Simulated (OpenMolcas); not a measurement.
# A workflow on BCl2O (SMILES [O]B(Cl)Cl)

We compute a series of 14 runs (UHF/6-31G, CASSCF(9,9)/6-31G, CASPT2(9,9)/6-31G, RASSCF(9,11)/6-31G, MC-PDFT[ftBLYP](9,9)/6-31G, NEVPT2(9,9)/6-31G, MC-PDFT[tBLYP](9,9)/6-31G, CASPT2[IPEA 0.1](9,9)/6-31G) of BCl2O. 

The results are computed with OpenMolcas 26.06.

## (1) The structure to begin with

The species is BCl2O (4 atoms), meant as a doublet with charge 0. As SMILES, `[O]B(Cl)Cl`. Geometry: relaxed at PBE0-D4/def2-TZVP.

Bond lengths: O1–B2 1.328 Å, B2–Cl3 1.744 Å, B2–Cl4 1.744 Å. Angles: O1–B2–Cl3 117.7°, O1–B2–Cl4 117.7°, Cl3–B2–Cl4 124.6°.

## (2) A single-point energy at UHF/6-31G (RICD fitting) (run 1)

Contents of step1.input:

```
&GATEWAY
  Coord
  4
  angstrom
  O        0.159300      -1.173100      -0.780100
  B        0.021500      -0.075700      -0.045700
  Cl      -1.514200       0.187800       0.737800
  Cl       1.388900       1.000900       0.067700
  Basis
  6-31G
  Group
  NoSym
  RICD

&SEWARD

&SCF
  UHF
  Spin
  2
  PrOrbitals
  1 2
```

Command:

```sh
$ export MOLCAS_MEM=1860
$ pymolcas step1.input > step1.log
```

Standard output:

```text
--- Start Module: gateway ---
[...]
--- Stop Module: gateway /rc=_RC_ALL_IS_WELL_ ---
--- Start Module: seward ---
[...]
      Basis functions           44
--- Stop Module: seward /rc=_RC_ALL_IS_WELL_ ---
[...]
--- Start Module: scf ---
[...]
       Convergence after  14 Iterations
[...]
::    Total SCF energy                              -1018.5054531121
[...]
      Total spin, S                                     0.5047774638
[...]
      Total electronic charge=   47.000000
      Total            charge=   -0.000000
[...]
      Dipole Moment (debye):
      Origin of the operator (angstrom)=   -0.0165    0.2266    0.1567
                   X= -1.5777E-02               Y=  1.2603E-01               Z=  8.4245E-02           Total=  1.5241E-01
      Quadrupole Moment (debye*angstrom):
[...]
--- Stop Module: scf /rc=_RC_ALL_IS_WELL_ ---
[...]
```

Wall time 4.2 s (1 thread of Intel Xeon Platinum 8175M at 2.50GHz (Skylake/Cascade Lake), shared host); peak memory 0.08 GiB.

## (3) The excited states at CASSCF(9,9)/6-31G (RICD fitting, 6 states averaged) (run 2)

Contents of step2.inp:

```
&GATEWAY
  COORD
  4
  angstrom
  O        0.159300      -1.173100      -0.780100
  B        0.021500      -0.075700      -0.045700
  Cl      -1.514200       0.187800       0.737800
  Cl       1.388900       1.000900       0.067700
  BASIS = 6-31G
  GROUP = NoSym
  RICD

&SEWARD

&RASSCF
  FILEORB = $CurrDir/step1.UnaOrb
  SPIN = 2
  NACTEL = 9 0 0
  INACTIVE = 19
  RAS2 = 9
  CIROOT = 6 6 1
  ORBLISTING = Few
```

Command:

```sh
$ export MOLCAS_MEM=1860
$ pymolcas step2.inp > step2.log
```

Standard output:

```text
--- Start Module: gateway ---
[...]
--- Start Module: seward ---
[...]
      Basis functions           44
[...]
      Number of active orbitals                  9
[...]
      Spin quantum number                      0.5
[...]
      Active orbitals                            9
[...]
      Number of CSFs                          8820
[...]
      Number of root(s) required                 6
[...]
      Convergence after 20 iterations
[...]
      printout of CI-coefficients larger than  0.05 for root  1
      energy=   -1018.568799
      conf/sym  111111111     Coeff  Weight
             1  2222u0000  -0.73892 0.54601
             3  22u220000  -0.64090 0.41076
            30  22ud2u000   0.07346 0.00540
           170  2220u2000  -0.05674 0.00322
[...]
      Natural orbitals and occupation numbers for root  1
      sym 1:   1.977468   1.990440   1.996194   1.971789   0.996684   0.027733   0.008411   0.022552   0.008729
      Natural orbitals and occupation numbers for root  2
      sym 1:   1.978720   1.989033   1.979676   0.996210   1.999974   0.007364   0.018907   0.020795   0.009321
      Natural orbitals and occupation numbers for root  3
      sym 1:   0.994290   1.987047   1.979654   1.971960   1.999971   0.027352   0.019609   0.014017   0.006099
      Natural orbitals and occupation numbers for root  4
      sym 1:   1.974792   1.989283   1.009337   1.920570   1.967714   0.080306   0.022481   0.025077   0.010440
      Natural orbitals and occupation numbers for root  5
      sym 1:   1.977821   1.989923   1.961886   1.011597   1.018166   0.988551   0.019826   0.022235   0.009995
      Natural orbitals and occupation numbers for root  6
      sym 1:   1.977608   1.988991   1.485571   1.982941   0.517883   1.009832   0.007159   0.021285   0.008729
      ************************************************************************************************************************
      *                                                    Final results                                                     *
[...]
::    RASSCF root number  1 Total energy:  -1018.56879947
::    RASSCF root number  2 Total energy:  -1018.53827902
::    RASSCF root number  3 Total energy:  -1018.45163327
::    RASSCF root number  4 Total energy:  -1018.44430247
::    RASSCF root number  5 Total energy:  -1018.25233193
::    RASSCF root number  6 Total energy:  -1018.24521304
[...]
      Dipole Moment (debye):
      Origin of the operator (angstrom)=   -0.0165    0.2266    0.1567
                   X= -2.2033E-01               Y=  1.7058E+00               Z=  1.1442E+00           Total=  2.0658E+00
      Quadrupole Moment (debye*angstrom):
[...]
```

Run time: 18 s. Hardware: 1 thread of Intel Xeon Platinum 8175M at 2.50GHz (Skylake/Cascade Lake), shared host; peak memory 0.082 GiB.

The roots found:

| excited state | energy (eV) |
| --- | --- |
| 1 | 0.831 |
| 2 | 3.188 |
| 3 | 3.388 |
| 4 | 8.612 |
| 5 | 8.805 |

Runs 3 to 12 aren't shown in full; the table further down has their settings and results.

## (4) The excited states at CASPT2[IPEA 0.1](9,9)/6-31G (RICD fitting, casscf thresholds set, ipea shift 0.1 Eh, pt2 variant MS, real shift 0.3 Eh) (run 13)

Contents of step13.inp:

```
>>> EXPORT MOLCAS_PRINT=2

&GATEWAY
 Coord
 4
 angstrom
 O        0.159300      -1.173100      -0.780100
 B        0.021500      -0.075700      -0.045700
 Cl      -1.514200       0.187800       0.737800
 Cl       1.388900       1.000900       0.067700
 Basis=6-31G
 Group=NoSym
 RICD

&SEWARD

&RASSCF
 FileOrb=$CurrDir/step2.RasOrb
 Spin=2
 Nactel=9 0 0
 Inactive=19
 Ras2=9
 CIRoot=6 6 1
 Thrs=1e-06 0.01 0.001
 OrbListing=Few

&CASPT2
 Multistate=all
 IPEA=0.1
 Shift=0.3
```

Command:

```sh
$ export MOLCAS_MEM=1860
$ pymolcas step13.inp > step13.log
```

Standard output:

```text
--- Start Module: gateway ---
[...]
      Basis functions           44
[...]
--- Start Module: rasscf ---
[...]
      Number of active orbitals                  9
[...]
      Spin quantum number                      0.5
[...]
      Active orbitals                            9
[...]
      Number of CSFs                          8820
[...]
      Number of root(s) required                 6
[...]
      Convergence after  5 iterations
[...]
      printout of CI-coefficients larger than  0.05 for root  1
      energy=   -1018.568804
      conf/sym  111111111     Coeff  Weight
             1  2222u0000   0.73920 0.54642
             3  22u220000   0.64058 0.41034
            30  22ud2u000  -0.07345 0.00539
           170  2220u2000   0.05677 0.00322
[...]
      Natural orbitals and occupation numbers for root  1
      sym 1:   1.977467   1.990440   1.996188   1.971782   0.996689   0.027740   0.008412   0.022553   0.008729
      Natural orbitals and occupation numbers for root  2
      sym 1:   1.978719   1.989033   1.979676   0.996210   1.999974   0.007365   0.018907   0.020796   0.009321
      Natural orbitals and occupation numbers for root  3
      sym 1:   0.994291   1.987047   1.979654   1.971959   1.999970   0.027353   0.019610   0.014017   0.006099
      Natural orbitals and occupation numbers for root  4
      sym 1:   1.974792   1.989283   1.009354   1.920559   1.967697   0.080317   0.022481   0.025076   0.010440
      Natural orbitals and occupation numbers for root  5
      sym 1:   1.977819   1.989923   1.961872   1.011614   1.018180   0.988535   0.019827   0.022236   0.009994
      Natural orbitals and occupation numbers for root  6
      sym 1:   1.977606   1.988989   1.485967   1.982930   0.517501   1.009836   0.007158   0.021286   0.008728
      ************************************************************************************************************************
      *                                                    Final results                                                     *
[...]
::    RASSCF root number  1 Total energy:  -1018.56880378
::    RASSCF root number  2 Total energy:  -1018.53827723
[...]
      Dipole Moment (debye):
      Origin of the operator (angstrom)=   -0.0165    0.2266    0.1567
                   X= -2.2169E-01               Y=  1.7046E+00               Z=  1.1441E+00           Total=  2.0649E+00
      Quadrupole Moment (debye*angstrom):
[...]
::    MS-CASPT2 Root  3     Total energy:  -1018.61951741
::    MS-CASPT2 Root  4     Total energy:  -1018.61122553
::    MS-CASPT2 Root  5     Total energy:  -1018.44339753
::    MS-CASPT2 Root  6     Total energy:  -1018.43512354
[...]
```

It took 49 s on 1 thread of Intel Xeon Platinum 8175M at 2.50GHz (Skylake/Cascade Lake), shared host; peak memory 0.082 GiB.

The roots found:

| excited state | energy (eV) |
| --- | --- |
| 1 | 1.130 |
| 2 | 2.859 |
| 3 | 3.084 |
| 4 | 7.651 |
| 5 | 7.876 |

## (5) A geometry optimisation at CASSCF(9,9)/6-31G (RICD fitting, 6 states averaged, root 2) (run 14)

Contents of step14.inp:

```
>>> EXPORT MOLCAS_PRINT=2

&GATEWAY
 Coord
 4
 angstrom
 O        0.159300      -1.173100      -0.780100
 B        0.021500      -0.075700      -0.045700
 Cl      -1.514200       0.187800       0.737800
 Cl       1.388900       1.000900       0.067700
 Basis=6-31G
 Group=NoSym
 RICD
>>> COPY $CurrDir/step2.RasOrb $Project.RasOrb
>>> EXPORT MOLCAS_MAXITER=40
>>> Do While

&SEWARD

&RASSCF
 FileOrb=$Project.RasOrb
 Spin=2
 Nactel=9 0 0
 Inactive=19
 Ras2=9
 CIRoot=6 6 1
 RlxRoot=2
 OrbListing=Nothing

&SLAPAF
>>> EndDo
```

Command:

```sh
$ export MOLCAS_MEM=1860
$ pymolcas step14.inp > step14.log
```

Standard output:

```text
--- Start Module: gateway ---

                                              &GATEWAY

                       available to each process: 1.9 GB of memory, 1 thread

++    Symmetry information:
      ---------------------

                    Character Table for C1

                             E
                    a        1  x, y, xy, Rz, z, xz, Ry, yz, Rx, I
--

++    Basis set information:
      ----------------------

      Basis set label: O.6-31G.........

      Electronic valence basis set:
      ------------------
      Associated Effective Charge   8.000000 au
      Associated Actual Charge      8.000000 au
      Nuclear Model: Point charge

[... 229 lines left out ...]
      conf/sym  111111111     Coeff  Weight
[... 161 lines left out ...]
      Dipole Moment (debye):
[... 436 lines left out ...]
 Convergence criterion on step/parameter<=: 3.0E-04
[... 720 lines left out ...]
 Convergence not reached yet!
[... 815 lines left out ...]
       +  Value      Threshold Converged? +  Value      Threshold Converged? +
[... 780 lines left out ...]
       +  Value      Threshold Converged? +  Value      Threshold Converged? +
[... 692 lines left out ...]
 * Nuclear coordinates of the final structure / angstrom *
[... 7 lines left out ...]
                    ***************************************
                    *    InterNuclear Distances / bohr    *
                    ***************************************

               1 O1            2 B2            3 CL3           4 CL4
    1 O1       0.000000
    2 B2       2.745322        0.000000
    3 CL3      5.216393        3.372240        0.000000
    4 CL4      5.262840        3.263007        5.783271        0.000000

                    *******************************************
                    *    InterNuclear Distances / angstrom    *
                    *******************************************

               1 O1            2 B2            3 CL3           4 CL4
    1 O1       0.000000
    2 B2       1.452762        0.000000
    3 CL3      2.760396        1.784512        0.000000
    4 CL4      2.784975        1.726709        3.060375        0.000000
--
--- Stop Module: slapaf /rc=_RC_NOT_CONVERGED_ ---

.#######################.
.# Convergence problem #.
.#######################.

    Timing: Wall=1453.73 User=1361.83 System=83.46
```

Run time: 24 min. Hardware: 1 thread of Intel Xeon Platinum 8175M at 2.50GHz (Skylake/Cascade Lake), shared host; peak memory 0.082 GiB.

No converged result was reached.

## (6) Overview of the runs

| run | level | task | active rule | inactive | partner | energy (Eh) | dipole moment (D) of the reference | wall time |
| --- | --- | --- | --- | --- | --- | --- | --- | --- |
| 1 | UHF/6-31G (RICD fitting) | energy | – | – | base | -1018.505453 | 0.15 | 4.2 s |
| 2 | CASSCF(9,9)/6-31G (RICD fitting, 6 states averaged) | excited | frontier window | 19 | base | -1018.568799 | 1.10 | 18 s |
| 3 | CASPT2(9,9)/6-31G (RICD fitting, ipea shift 0.25 Eh, pt2 variant MS, 6 states averaged, sigma1 shift 0.2) | excited | frontier window | 19 | base | -1018.726421 | 1.10 | 57 s |
| 4 | RASSCF(9,11)/6-31G (RICD fitting, 6 states averaged) | excited | frontier window | 19 | base | timeout | – | 6.6 min |
| 5 | CASSCF(9,9)/6-31G (RICD fitting, 6 states averaged) | excited | frontier window | 19 | base | -1018.568806 | 1.10 | 19 s |
| 6 | MC-PDFT[ftBLYP](9,9)/6-31G (RICD fitting, hybrid share 0.25, 6 states averaged) | excited | frontier window | 19 | base | -1020.064271 | – | 13 s |
| 7 | NEVPT2(9,9)/6-31G (RICD fitting, pt2 variant QD-SC-NEVPT2, 6 states averaged) | excited | frontier window | 19 | rattled | -1018.721041 | 1.09 | 1.8 min |
| 8 | CASSCF(9,9)/6-31G (RICD fitting, 6 states averaged, root 1) | gradient | frontier window | 19 | base | -1018.568806 | 1.10 | 18 s |
| 9 | CASSCF(9,9)/6-31G (RICD fitting) | optimise | frontier window | 19 | base | -1018.609645 | 0.10 | 41 s |
| 10 | MC-PDFT[tBLYP](9,9)/6-31G (RICD fitting, 6 states averaged) | excited | frontier window | 19 | base | -1020.339494 | 1.10 | 12 s |
| 11 | CASPT2(9,9)/6-31G (RICD fitting, ipea shift 0.25 Eh, pt2 variant RMS, real shift 0.1 Eh, 6 states averaged) | excited | frontier window | 19 | base | -1018.726584 | 1.10 | 49 s |
| 12 | NEVPT2(9,9)/6-31G (RICD fitting, pt2 variant QD-SC-NEVPT2, 6 states averaged) | excited | frontier window | 19 | base | -1018.717439 | 1.10 | 81 s |
| 13 | CASPT2[IPEA 0.1](9,9)/6-31G (RICD fitting, casscf thresholds set, ipea shift 0.1 Eh, pt2 variant MS, real shift 0.3 Eh) | excited | frontier window | 19 | base | -1018.724566 | 1.10 | 49 s |
| 14 | CASSCF(9,9)/6-31G (RICD fitting, 6 states averaged, root 2) | optimise | frontier window | 19 | base | not converged | – | 24 min |

## (7) What came out

| quantity | value |
| --- | --- |
| run 13, CASPT2[IPEA 0.1](9,9)/6-31G: energy of the lowest of 6 roots | -1018.72457 Eh |
| run 13, CASPT2[IPEA 0.1](9,9)/6-31G: dipole moment (CASSCF density) | 1.10 D |
| run 13, CASPT2[IPEA 0.1](9,9)/6-31G: lowest excitation energy within this active space | 1.13 eV |
| energy change with the atoms displaced | -0.098 eV |

**Reading.** With the atoms displaced the energy falls by 0.10 eV (2.3 kcal/mol). The first shape isn't relaxed at this level, so the change isn't measured from a minimum. All runs together took 39 min, the longest 24 min. 2 of the 14 runs gave no usable result.
